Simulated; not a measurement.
**RbLi (SMILES [Li][Rb]): levels of theory compared**

Aim: a comparison of 4 runs (SVWN5/STO-3G, UPBE/STO-3G, revPBE/STO-3G, CCSDT/STO-3G) of RbLi. 

The results are computed with an electronic-structure code.

1 further run of the same task is left out (set aside as unsound or not needed).

## 1. Starting point

RbLi has 2 atoms, charge 0, and is taken as a singlet. As SMILES, `[Li][Rb]`. The Rb2–Li1 distance was set to 3.938 Å, away from the relaxed value.

Bond lengths: Li1–Rb2 3.938 Å.

## 2. A single-point energy at SVWN5/STO-3G (run 1)

input.yaml

```yaml
crystal:
  periodic: [false, false, false]
  atoms:
    - {symbol: Li, position_ang: [0.000000, 0.000000, -0.787630]}
    - {symbol: Rb, position_ang: [0.000000, 0.000000, 3.150370]}
basis:
  gaussian:
    orbitals: STO-3G
hamiltonian:
  xc: {name: SVWN5}
accuracy: high
```

Command:

```sh
dft run input.yaml --threads 1 --pin off --max-ram 2610MiB --events-out events.jsonl --progress --plain --runs-dir runs
```

What it wrote:

```text
Warning: RAYON_NUM_THREADS=1 ignored (pool sized by the plan → 1); use --threads N
Functional definition: SVWN5
  name "SVWN5"
  exchange = slater_x
  correlation = vwn5_c
361 factors; integrals over basis functions are off by at most 4.5e-9 eV
mean field evaluation 1: about -79248.0209 eV, gradient 9.5e0 eV
mean field evaluation 2: about -79242.5216 eV, gradient 2.2e1 eV
mean field evaluation 4: about -79249.0518 eV, gradient 1.4e0 eV
mean field evaluation 8: about -79249.0762 eV, gradient 2.4e-2 eV
mean field evaluation 16: about -79249.0762 eV, gradient 5.3e-6 eV
mean field -79249.07620543 eV, -2912.3498335966 hartree, gradient 1.6e-8 eV, S^2 0.000000; 0 other end points of the search recorded, 0 dependent functions left out
reference -79249.07620788 eV, -2912.3498336865 hartree; 20, 20 occupied and 7, 7 virtual orbitals, 361 factors
Total energy: -79249.07620788 eV, -2912.3498336865 hartree
```

Run time: 1.1 s. Hardware: 1 thread of Arm Neoverse V2, shared host; peak memory 0.11 GiB.

## 3. A single-point energy at UPBE/STO-3G (run 2)

job.yaml

```yaml
crystal:
  periodic: [false, false, false]
  atoms:
    - {symbol: Li, position_ang: [0.000000, 0.000000, -0.787630]}
    - {symbol: Rb, position_ang: [0.000000, 0.000000, 3.150370]}
basis:
  gaussian: {orbitals: STO-3G}
magnetization: {spin_polarized: true}
hamiltonian: {xc: {name: PBE}}
accuracy: high
```

Command:

```sh
dft run job.yaml --threads 1 --pin off --max-ram 2610MiB --events-out events.jsonl --progress --plain --runs-dir runs
```

What it wrote:

```text
Warning: RAYON_NUM_THREADS=1 ignored (pool sized by the plan → 1); use --threads N
Functional definition: PBE
  name "PBE"
  parameter kappa = 0.804
  parameter beta = 0.06672455060314922
  exchange = pbe_x(kappa = kappa, mu = beta*pi^2/3)
  correlation = pbe_c(beta = beta)
361 factors; integrals over basis functions are off by at most 4.5e-9 eV
mean field evaluation 1: about -79347.3363 eV, gradient 6.7e0 eV
mean field evaluation 2: about -79342.1421 eV, gradient 1.6e1 eV
mean field evaluation 4: about -79348.3383 eV, gradient 9.3e-1 eV
mean field evaluation 8: about -79348.3591 eV, gradient 1.7e-2 eV
mean field evaluation 16: about -79348.3590 eV, gradient 1.7e-6 eV
mean field evaluation 32: about -79347.9766 eV, gradient 3.4e0 eV
mean field evaluation 64: about -79348.2934 eV, gradient 1.0e0 eV
mean field -79348.35903890 eV, -2915.9984104301 hartree, gradient 7.3e-9 eV, S^2 0.000000; 4 other end points of the search recorded, 0 dependent functions left out
reference -79348.35904142 eV, -2915.9984105225 hartree; 20, 20 occupied and 7, 7 virtual orbitals, 361 factors
Total energy: -79348.35904142 eV, -2915.9984105225 hartree
```

Run time: 6.3 s. Hardware: 1 thread of Arm Neoverse V2, shared host; peak memory 0.17 GiB.

## 4. The energy at revPBE/STO-3G (run 3)

molecule.yaml

```yaml
crystal:
  periodic: [false, false, false]
  atoms:
    - {symbol: Li, position_ang: [0.000000, 0.000000, -0.787630]}
    - {symbol: Rb, position_ang: [0.000000, 0.000000, 3.150370]}
basis:
  gaussian:
    orbitals: STO-3G
hamiltonian:
  xc: {name: revPBE}
accuracy: high
```

Command:

```sh
dft run molecule.yaml --threads 1 --pin off --max-ram 2610MiB --events-out events.jsonl --progress --plain --runs-dir runs
```

What it wrote:

```text
Warning: RAYON_NUM_THREADS=1 ignored (pool sized by the plan → 1); use --threads N
Functional definition: revPBE
  name "revPBE"
  parameter kappa = 1.245
[... 3 set-up lines as earlier in the session ...]
361 factors; integrals over basis functions are off by at most 4.5e-9 eV
mean field evaluation 1: about -79353.6624 eV, gradient 9.7e0 eV
mean field evaluation 2: about -79348.6742 eV, gradient 2.2e1 eV
mean field evaluation 4: about -79354.6662 eV, gradient 1.3e0 eV
mean field evaluation 8: about -79354.6860 eV, gradient 2.3e-2 eV
mean field evaluation 16: about -79354.6860 eV, gradient 1.9e-6 eV
mean field evaluation 32: about -79352.2351 eV, gradient 3.9e0 eV
mean field -79354.68601632 eV, -2916.2309225618 hartree, gradient 7.6e-9 eV, S^2 0.000000; 1 other end points of the search recorded, 0 dependent functions left out
reference -79354.68601946 eV, -2916.2309226770 hartree; 20, 20 occupied and 7, 7 virtual orbitals, 361 factors
Total energy: -79354.68601946 eV, -2916.2309226770 hartree
```

Wall time 2.1 s (1 thread of Arm Neoverse V2, shared host); peak memory 0.12 GiB.

## 5. A single-point energy at CCSDT/STO-3G (run 4)

run.yaml

```yaml
crystal:
  periodic: [false, false, false]
  atoms:
    - symbol: Li
      position_ang: [0.000000, 0.000000, -0.787630]
    - symbol: Rb
      position_ang: [0.000000, 0.000000, 3.150370]
basis:
  gaussian:
    orbitals: STO-3G
correlation:
  method: ccsdt
  frozen_orbitals: {Li: 0, Rb: 14}
accuracy: high
scf:
  omitted_lower_state_checks: [cluster_reference, increment]
```

Command:

```sh
dft run run.yaml --threads 1 --pin off --max-ram 2610MiB --events-out events.jsonl --progress --plain --runs-dir runs
```

What it wrote, shortened:

```text
Warning: RAYON_NUM_THREADS=1 ignored (pool sized by the plan → 1); use --threads N
Functional definition: HF
  name "HF"
[...]
361 factors; integrals over basis functions are off by at most 4.5e-9 eV
[...]
mean field -79321.59082132 eV, -2915.0146965783 hartree, gradient 3.1e-8 eV, S^2 0.000000; 0 other end points of the search recorded, 0 dependent functions left out; unrestricted orbitals would lower it
14 core orbitals not correlated: weight in the atoms' cores, before any rotation towards them, 1.000 or more for the frozen orbitals, at most 0.000 for the correlated occupied ones
reference -79321.59082132 eV, -2915.0146965783 hartree; 6, 6 occupied and 7, 7 virtual orbitals, 361 factors
second order -0.89208793 eV of doubles, -0.00000000 eV of singles
cycle   1  -1.15692117 eV  change   -2.6e-1 eV  update   8.6e-2
[...]
cycle  22  -1.42275939 eV  change   2.9e-10 eV  update  5.7e-10
Total energy: -79323.01358071 eV, -2915.0669820214 hartree
Checks for a lower state left out: cluster_reference, increment
```

Run time: 0.44 s. Hardware: 1 thread of Arm Neoverse V2, shared host.

## 6. All runs side by side

```tsv
run	level	frozen core orbitals	energy (Eh)	wall time
1	SVWN5/STO-3G	–	-2912.349834	1.1 s
2	UPBE/STO-3G	–	-2915.998411	6.3 s
3	revPBE/STO-3G	–	-2916.230923	2.1 s
4	CCSDT/STO-3G	14	-2915.066982	0.44 s
```

## 7. Results

| quantity | value |
| --- | --- |
| run 4: total energy | -2915.06698 Eh |
| run 4: correlation energy (14 core orbitals frozen) | -52.3 mEh |
| run 4: T1 diagnostic | 0.021 |

In words: Totals of different functionals can't be ranked against each other. In run 4 the log says that unrestricted orbitals would lower the reference, so the values rest on an unstable closed-shell determinant (other closed-shell runs at this shape may share the fault). In runs 1, 2, 3, 4 the basis is minimal, so the values are rough. In runs 1, 2, 3, 4 relativity is left out where basis or elements ask for it. All runs together took 9.9 s, the longest 6.3 s.
